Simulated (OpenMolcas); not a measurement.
# Os⁵⁺ among point charges: CASSCF and CASPT2 levels and susceptibility, part 2 of 2

Aim: the splitting of the states of Os⁵⁺ in the field of 6 point charges, its lowest levels with spin-orbit coupling and its magnetic susceptibility.

OpenMolcas 26.06; ANO-RCC-VDZP, DKH2, active space 3 electrons in 5 orbitals (5d), orbitals: per spin and parity. Surroundings: 6 point charges of -1.7 e arranged as a trigonal antiprism (D3d), 1.95 Å from the ion, with a polar angle of 64.6° against the regular 54.74°. The steps go on from the part before.

## 8. What came out

This closing draws on all 2 parts.

| quantity | value |
| --- | --- |
| method | SS-CASPT2, IPEA 0.25, imaginary shift 0.1 (closed shells correlated: 5s 5p) |
| spin-free ground state | 4A2, 1-fold in its orbital part |
| first state of the same spin within the active space | 4A1 at 8550 cm⁻¹ |
| lowest level | 2-fold E3/2, g = 0.00, 0.00, 1.54 |
| next level | 2858.4 cm⁻¹ |
| χT at 300 K | 0.13 cm³ K/mol |
| effective moment at 300 K | 1.00 μB |

Cost by method:

```
                                              method  time of its own steps  time with the reference
                                           A. CASSCF                   11 s                     11 s
B. SS-CASPT2, IPEA 0.25, imaginary shift 0.1, +5s 5p                  5.5 s                     16 s
```

Times are of one thread on a shared host.

What this shows: The spin-free ground state (4A2) comes to 86 % from free-ion F terms and keeps the highest spin of the shell. χT at 300 K is 0.13, against 1.88 cm³ K/mol for the spin alone, so spin-orbit coupling lowers it. CASPT2 does not keep the components of a term degenerate, and the means are used. The field of point charges can differ much from that of real complexes. This is an electrostatic model: the charges have no orbitals.

Time and hardware: of two timed runs behind this, the shorter took 5.5 s of wall time and the longer 11 s, on one thread of Arm Neoverse V1. Launch command: `OMP_NUM_THREADS=1 MOLCAS_MEM=1689 MOLCAS_PROJECT=a pymolcas a.inp > a.log`. The machines were shared, so the times are rough.
